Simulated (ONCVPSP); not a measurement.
# Nickel: generating and testing an ONCV potential

Do these settings give a usable potential? It is generated, then checked for transferability, scattering, ghosts and hardness.

The numbers are computed with ONCVPSP 4.0.1.1 (patched build) (PBE, scalar-relativistic, spin-unpolarised reference atom).

### Step 1. The atom and the settings

The settings as typed:

| Property | Result |
| --- | --- |
| element | nickel (Ni, Z = 28) |
| type | optimised norm-conserving Vanderbilt (ONCV) |
| frozen core | [Ne] |
| valence charge | 18 |
| reference configuration | 3s2 3p6 3d8 4s2 |
| partial waves | 3s+4s: rc 1.00 bohr, ncon 4, nbas 7, qcut 9.5 1/bohr, 2 projectors; 3p: rc 0.95 bohr, ncon 5, nbas 8, qcut 15.8 1/bohr, 2 projectors, debl 3.1 Ha; 3d: rc 1.35 bohr, ncon 4, nbas 9, qcut 12.5 1/bohr, 2 projectors, debl 1.5 Ha |
| local potential | polynomial inside 0.90 bohr (lpopt 5, dvloc0 -1 Ha) |
| core correction | Teter function, fcfact 3.75, rcfact 1.5 |

### Step 2. Generating the potential

Ni.dat reads:

```
# ATOM AND REFERENCE CONFIGURATION
# atsym  z   nc   nv     iexc    psfile
  Ni 28.00    3    4        4      upf
#
#   n    l    f
    1    0    2.00
    2    0    2.00
    2    1    6.00
    3    0    2.00
    3    1    6.00
    3    2    8.00
    4    0    2.00
#
# PSEUDOPOTENTIAL AND OPTIMIZATION
# lmax
    2
#
#   l,   rc,      ep,       ncon, nbas, qcut
    0    1.00    0.00    4    7    9.50
    1    0.95    0.00    5    8   15.80
    2    1.35    0.00    4    9   12.50
#
# LOCAL POTENTIAL
# lloc, lpopt,  rc(5),   dvloc0
    4    5    0.90   -1.00
#
# VANDERBILT-KLEINMAN-BYLANDER PROJECTORs
# l, nproj, debl
    0    2    1.20
    1    2    3.10
    2    2    1.50
#
# MODEL CORE CHARGE
# icmod, fcfact, rcfact
    3    3.75    1.50
#
# LOG DERIVATIVE ANALYSIS
# epsh1, epsh2, depsh
   -6.00    5.00    0.04
#
# OUTPUT GRID
# rlmax, drl
    6.00    0.01
#
# TEST CONFIGURATIONS
# ncnf
    4
# nvcnf
#   n    l    f
    4
    3    0    2.00
    3    1    6.00
    3    2    8.00
    4    0    1.00
#
    4
    3    0    2.00
    3    1    6.00
    3    2    8.00
    4    0    0.00
#
    4
    3    0    2.00
    3    1    6.00
    3    2    7.00
    4    0    0.00
#
    4
    3    0    2.00
    3    1    5.00
    3    2    8.00
    4    0    2.00
#
```

Started as:

```
$ oncvpsp.x < Ni.dat > Ni.out
```

Output in Ni.out (without the consistency checks and plot data):

```text
ONCVPSP  (Optimized Norm-Conservinng Vanderbilt PSeudopotential)
scalar-relativistic version 4.0.1.1, modified

#   n    l    f        energy (Ha)
    1    0    2.00    -3.0179302E+02
    2    0    2.00    -3.6081658E+01
    2    1    6.00    -3.1041524E+01
    3    0    2.00    -4.0813551E+00
    3    1    6.00    -2.6234603E+00
    3    2    8.00    -3.2611809E-01
    4    0    2.00    -2.0737762E-01

Reference configufation results
  iterations    31
  all-electron total energy (Ha)   -1.52053716D+03

Begin loop to  construct optimized pseudo wave functions
and semi-local pseudopoentials for all angular momenta

Calculating optimized projector #   1

 for l=   0

    Fraction of norm inside rc  0.837984
    Optimizing pswf for qcut=   9.49 a_B^-1,  ecut=  45.02 Ha
    Residual kinetic energy error=  8.44D-04 Ha

    Energy error per electron        Cutoff
         Ha          eV             Ha
         0.01000     0.27211       33.96
         0.00100     0.02721       44.21
         0.00010     0.00272      114.36
         0.00001     0.00027      154.54

Calculating optimized projector #   2

 for l=   0

    Fraction of norm inside rc  0.027117
    Optimizing pswf for qcut=   9.49 a_B^-1,  ecut=  45.02 Ha
    Residual kinetic energy error=  1.60D-04 Ha

    Energy error per electron        Cutoff
         Ha          eV             Ha
         0.01000     0.27211       21.24
         0.00100     0.02721       36.68
         0.00010     0.00272       47.84
         0.00001     0.00027      114.86

   Wellstate for l =  1  n =  4
     eigenvalue =   0.4765
     asymptotic potential =   0.9765
     half-point radius =  2.4967

Calculating optimized projector #   1

 for l=   1

    Fraction of norm inside rc  0.749817
    Optimizing pswf for qcut=  15.79 a_B^-1,  ecut= 124.59 Ha
    Residual kinetic energy error=  2.65D-06 Ha

    Energy error per electron        Cutoff
         Ha          eV             Ha
         0.01000     0.27211       50.16
         0.00100     0.02721       82.72
         0.00010     0.00272      101.66
         0.00001     0.00027      115.45

Calculating optimized projector #   2

 for l=   1

    Fraction of norm inside rc  0.055250
    Optimizing pswf for qcut=  15.79 a_B^-1,  ecut= 124.59 Ha
    Residual kinetic energy error=  4.21D-07 Ha

    Energy error per electron        Cutoff
         Ha          eV             Ha
         0.01000     0.27211       24.90
         0.00100     0.02721       60.92
         0.00010     0.00272       88.72
         0.00001     0.00027      106.17

   Wellstate for l =  2  n =  4
     eigenvalue =   1.1739
     asymptotic potential =   1.6739
     half-point radius =  2.6661

Calculating optimized projector #   1

 for l=   2

    Fraction of norm inside rc  0.784696
    Optimizing pswf for qcut=  12.49 a_B^-1,  ecut=  78.00 Ha
    Residual kinetic energy error=  8.71D-07 Ha

    Energy error per electron        Cutoff
         Ha          eV             Ha
         0.01000     0.27211       49.26
         0.00100     0.02721       58.36
         0.00010     0.00272       65.70
         0.00001     0.00027       71.36

Calculating optimized projector #   2

 for l=   2

    Fraction of norm inside rc  0.126427
    Optimizing pswf for qcut=  12.49 a_B^-1,  ecut=  78.00 Ha
    Residual kinetic energy error=  1.19D-06 Ha

    Energy error per electron        Cutoff
         Ha          eV             Ha
         0.01000     0.27211       47.46
         0.00100     0.02721       58.06
         0.00010     0.00272       66.36
         0.00001     0.00027       72.69

Construct Vanderbilt / Kleinmman-Bylander projectors

B matrix Hermiticity error, ll=   0
   1   2    4.3642E-04

  Orthonormal projector coefficients  1.9360E+01  3.5581E+00

B matrix Hermiticity error, ll=   1
   1   2    4.5512E-04

  Orthonormal projector coefficients  7.4954E+00  3.4556E-01

B matrix Hermiticity error, ll=   2
   1   2    2.0151E-04

  Orthonormal projector coefficients -7.2892E+00 -2.5731E+00

Model core correction analysis
  based on d2Exc/dn_idn_j

d2excae - all-electron derivatives

   -4.366262D-02   -4.047965D-02   -2.932659D-02   -1.880464D-03
   -4.047985D-02   -3.883720D-02   -2.894607D-02   -2.235711D-03
   -2.932700D-02   -2.894630D-02   -2.657990D-02   -6.554948D-03
   -1.880311D-03   -2.235406D-03   -6.553522D-03   -3.205955D-02

d2excps - pseudofunction derivatives with no core correction

   -4.732683D-02   -4.168207D-02   -3.104482D-02   -2.269992D-03
   -4.168290D-02   -3.994863D-02   -3.129952D-02   -2.384088D-03
   -3.104534D-02   -3.129971D-02   -2.786387D-02   -6.521343D-03
   -2.269703D-03   -2.383791D-03   -6.519916D-03   -3.208478D-02

rms 2nd derivative error    1.511125E-03

rmatch, rhocmatch    0.3802   54.1804

Teter function model core charge with specified parameters

d2excps - pseudofunction derivatives with core correction

   -3.896670D-02   -3.758568D-02   -2.959484D-02   -1.720922D-03
   -3.758568D-02   -3.703077D-02   -3.002971D-02   -2.122255D-03
   -2.959498D-02   -3.002984D-02   -2.727299D-02   -6.425350D-03
   -1.720751D-03   -2.121944D-03   -6.423923D-03   -3.204934D-02

rms 2nd derivative error    1.679824E-03

Pseudoatom total energy -167.504176

Diagnostic tests using Vanderbilt-Kleinman-Bylander pseudopotentials
  1 or more projectors used as specified by nproj input data

   l    rcore       rmatch      e in        delta e   norm test  slope test

   0   1.0021223   1.0325489  -4.0813551  -0.0000154   1.0002131   1.0002278
   0   1.0021223   1.0325489  -0.2073776   0.0000101   1.0001026   1.0000879

   1   0.9552936   0.9842984  -2.6234603  -0.0000080   1.0001929   1.0002455
   1   0.9552936   0.9842984   0.4765397   0.0000984   1.0004425   1.0004425

   2   1.3515116   1.3925464  -0.3261181  -0.0000042   1.0001235   1.0001339
   2   1.3515116   1.3925464   1.1738819   0.0000095   1.0002669   1.0002669

 Testing for bound ghosts
   n   l    E NL Schr. Eq   E Basis Diag.   E Cutoff

   1   0       -4.081370       -4.081297    188.16
   2   0       -0.207368        0.228779    188.16

   2   1       -2.623468       -2.622652    331.70

   3   2       -0.326122       -0.322993    242.75

 Testing for highly-localized positive-energy ghosts
       l    <radius>/rc     E Basis Diag.   E Cutoff

Test configuration 0

   n   l     f        eae           eps        diff
   1   0  2.0000 -301.79302479
   2   0  2.0000  -36.08165790
   2   1  6.0000  -31.04152425
   3   0  2.0000   -4.08135507   -4.08137045   -1.54D-05
   3   1  6.0000   -2.62346029   -2.62346832   -8.03D-06
   3   2  8.0000   -0.32611809   -0.32612231   -4.22D-06
   4   0  2.0000   -0.20737762   -0.20736751    1.01D-05

    Total energies and differences
      AE_ref= -1.52053716D+03  AE_tst= -1.52053716D+03  dif=  0.00D+00
      PS_ref= -1.67504176D+02  PS_tst= -1.67504176D+02  dif=  1.02D-12
      PSP excitation error= -1.02D-12

Test configuration 1

   n   l     f        eae           eps        diff
   1   0  2.0000 -302.12970706
   2   0  2.0000  -36.41105929
   2   1  6.0000  -31.37153017
   3   0  2.0000   -4.41610021   -4.41617145   -7.12D-05
   3   1  6.0000   -2.95872329   -2.95862847    9.48D-05
   3   2  8.0000   -0.65871516   -0.65901376   -2.99D-04
   4   0  1.0000   -0.48450941   -0.48440515    1.04D-04

    Total energies and differences
      AE_ref= -1.52053716D+03  AE_tst= -1.52019455D+03  dif=  3.43D-01
      PS_ref= -1.67504176D+02  PS_tst= -1.67161579D+02  dif=  3.43D-01
      PSP excitation error=  1.50D-05

Test configuration 2

   n   l     f        eae           eps        diff
   1   0  2.0000 -302.52322818
   2   0  2.0000  -36.79354193
   2   1  6.0000  -31.75492161
   3   0  2.0000   -4.80484065   -4.80515823   -3.18D-04
   3   1  6.0000   -3.34774717   -3.34762790    1.19D-04
   3   2  8.0000   -1.04241554   -1.04319597   -7.80D-04

    Total energies and differences
      AE_ref= -1.52053716D+03  AE_tst= -1.51955692D+03  dif=  9.80D-01
      PS_ref= -1.67504176D+02  PS_tst= -1.66524067D+02  dif=  9.80D-01
      PSP excitation error=  1.34D-04

Test configuration 3

   n   l     f        eae           eps        diff
   1   0  2.0000 -303.27509033
   2   0  2.0000  -37.56643301
   2   1  6.0000  -32.52586860
   3   0  2.0000   -5.53382286   -5.53453790   -7.15D-04
   3   1  6.0000   -4.06840434   -4.06875220   -3.48D-04
   3   2  7.0000   -1.72953876   -1.72772380    1.81D-03

    Total energies and differences
      AE_ref= -1.52053716D+03  AE_tst= -1.51818005D+03  dif=  2.36D+00
      PS_ref= -1.67504176D+02  PS_tst= -1.65147251D+02  dif=  2.36D+00
      PSP excitation error=  1.90D-04

Test configuration 4

   n   l     f        eae           eps        diff
   1   0  2.0000 -302.59436246
   2   0  2.0000  -36.77440340
   2   1  6.0000  -31.74610675
   3   0  2.0000   -4.71125229   -4.71856297   -7.31D-03
   3   1  5.0000   -3.24625706   -3.25052440   -4.27D-03
   3   2  8.0000   -0.91121179   -0.91206073   -8.49D-04
   4   0  2.0000   -0.55467192   -0.55473417   -6.23D-05

    Total energies and differences
      AE_ref= -1.52053716D+03  AE_tst= -1.51761471D+03  dif=  2.92D+00
      PS_ref= -1.67504176D+02  PS_tst= -1.64578753D+02  dif=  2.93D+00
      PSP excitation error= -2.97D-03
```

Run time: 5.5 s. Hardware: 1 thread of Intel Xeon Platinum 8259CL at 2.50GHz, shared host.

All-electron and pseudo partial waves u(r) = r·R(r), from the program's wave files:

```csv
r (bohr),3s AE,3s PS
0.068,0.0289,0.1378
0.135,-0.6163,0.2804
0.202,-0.6231,0.4331
0.270,-0.2230,0.5963
0.338,0.2811,0.7605
0.405,0.7142,0.9133
0.473,1.0292,1.0479
0.540,1.2126,1.1499
0.608,1.2917,1.2137
0.675,1.2907,1.2315
0.742,1.2370,1.2046
0.810,1.1495,1.1373
0.878,1.0447,1.0420
0.945,0.9353,0.9350
1.013,0.8253,0.8251
1.080,0.7223,0.7222
1.148,0.6259,0.6258
1.215,0.5400,0.5399
1.283,0.4623,0.4622
1.350,0.3950,0.3949
1.418,0.3355,0.3354
1.485,0.2847,0.2846
1.553,0.2403,0.2402
1.620,0.2030,0.2029
1.688,0.1706,0.1705
1.755,0.1435,0.1435
```

Densities times 4π (e/bohr³); a dash where the program caps the true core:

```csv
r (bohr),pseudo valence,true core,model core
0.068,10.05,–,194.2
0.202,22.83,–,136
0.338,46.82,108.9,64.2
0.473,62.56,11.25,19.32
0.608,56.3,1.076,3.151
0.742,37.79,0.1022,0.1724
0.878,21.13,0.009393,0.0009821
1.013,11.23,0.0008869,0.002535
1.148,6.13,8.469e-05,5.377e-06
1.283,3.541,8.198e-06,0.0001663
1.418,2.162,7.975e-07,9.263e-07
1.553,1.395,1e-07,1.989e-05
1.688,0.9513,0,5.344e-07
```

### Step 3. The configuration tests of the same run

Energies count from the reference configuration 3s2 3p6 3d8 4s2; the error is all-electron less pseudo.

| valence configuration | charge | ΔE all-electron (eV) | error AE − PS (meV) |
| --- | --- | --- | --- |
| 3s2 3p6 3d8 4s1 | +1 | 9.323 | +0.4 |
| 3s2 3p6 3d8 4s0 | +2 | 26.674 | +3.6 |
| 3s2 3p6 3d7 4s0 | +3 | 64.140 | +5.2 |
| 3s2 3p5 3d8 4s2 | +1 | 79.524 | -81 |

### Step 4. Scattering by logarithmic derivatives

Taken from the files of the generation run. The phase is arctan(r·R′/R) of the radial function R, unwrapped, with energies in Ha. A pole is an energy at which the radial function vanishes at the test radius. The pseudo phase is shifted by a multiple of π to meet the all-electron one at the reference energy. Levels narrower than the energy grid can be missing from the poles. The last column is the largest difference on the grid between −0.5 and +0.5 Ha.

| channel | radius (bohr) | reference (Ha) | poles AE | poles PS | window around the reference with phases within 0.05 rad (Ha) | largest difference near zero (rad) |
| --- | --- | --- | --- | --- | --- | --- |
| s | 1.01 | -0.21 | -1.76 | -1.76 | the whole range | 0.000 |
| p | 0.97 | -2.62 | 0.44 | 0.44 | the whole range | 0.000 |
| d | 1.37 | -0.33 | 0.41 | 0.41 | the whole range | 0.000 |

Phases (rad) along the scan:

```csv
E (Ha),d AE,d PS,s AE,s PS
-5.96,1.303,1.303,-0.135,-0.135
-5.40,1.285,1.285,-0.620,-0.620
-4.84,1.264,1.264,-0.970,-0.970
-4.28,1.236,1.236,-1.188,-1.188
-3.72,1.200,1.200,-1.327,-1.327
-3.16,1.151,1.151,-1.422,-1.422
-2.60,1.076,1.076,-1.492,-1.492
-2.04,0.945,0.945,-1.547,-1.547
-1.48,0.659,0.659,-1.593,-1.593
-0.92,-0.143,-0.143,-1.632,-1.632
-0.36,-1.110,-1.110,-1.668,-1.668
0.20,-1.489,-1.489,-1.703,-1.703
0.76,-1.677,-1.677,-1.736,-1.737
1.32,-1.820,-1.820,-1.772,-1.772
1.88,-1.978,-1.978,-1.809,-1.809
2.44,-2.209,-2.209,-1.851,-1.851
3.00,-2.628,-2.627,-1.898,-1.898
3.56,-3.312,-3.308,-1.955,-1.956
4.12,-3.888,-3.884,-2.026,-2.026
4.68,-4.192,-4.189,-2.116,-2.118
```

### Step 5. Convergence and ghost test

Read off the output, the cutoffs (Ha) at which the residual kinetic energy of the hardest occupied pseudo-wave falls to 1 and 0.1 mHa per electron: 83 Ha and 114 Ha.

The program's own ghost test: no bound ghost flagged; no localised positive-energy state flagged.

Cutoff (Ha) at which the first wave of each channel reaches a given error (Ha per electron):

```csv
error,s,p,d
1.0e-02,34.0,50.2,49.3
3.2e-03,39.0,70.2,54.1
1.0e-03,44.2,82.7,58.4
3.2e-04,74.0,92.8,62.2
1.0e-04,114.4,101.7,65.7
3.2e-05,126.9,108.7,68.5
1.0e-05,154.5,115.4,71.4
```

### Step 6. Outcome

| quantity | value |
| --- | --- |
| cutoffs for 1 and 0.1 mHa per electron, occupied waves | 83 Ha and 114 Ha |
| bound ghosts | none found |
| GHOST(+) flags | none at low energy |
| largest test error (AE − PS) | -81 meV, for 3s2 3p5 3d8 4s2 |
| largest phase difference near zero energy, channels read | 0.000 rad |
| rms error of d²Exc/dn², without and with the model core | 1.51 and 1.68 mHa |

In words: By total energies transferability is fair: the largest error is 81 meV on 79.5 eV, for 3s2 3p5 3d8 4s2. That test lies far up in energy; among those under 40 eV, nearer to bonding, the largest error is 3.6 meV. The potential is very hard: the looser tolerance needs 83 Ha. At the looser tolerance the 3p wave is the slowest; 3d needs 58 Ha. It is free of bound ghosts as far as tested. Near zero energy the phases of the channels with partial waves agree within 0.001 rad. All of this concerns the isolated atom, not yet a solid.
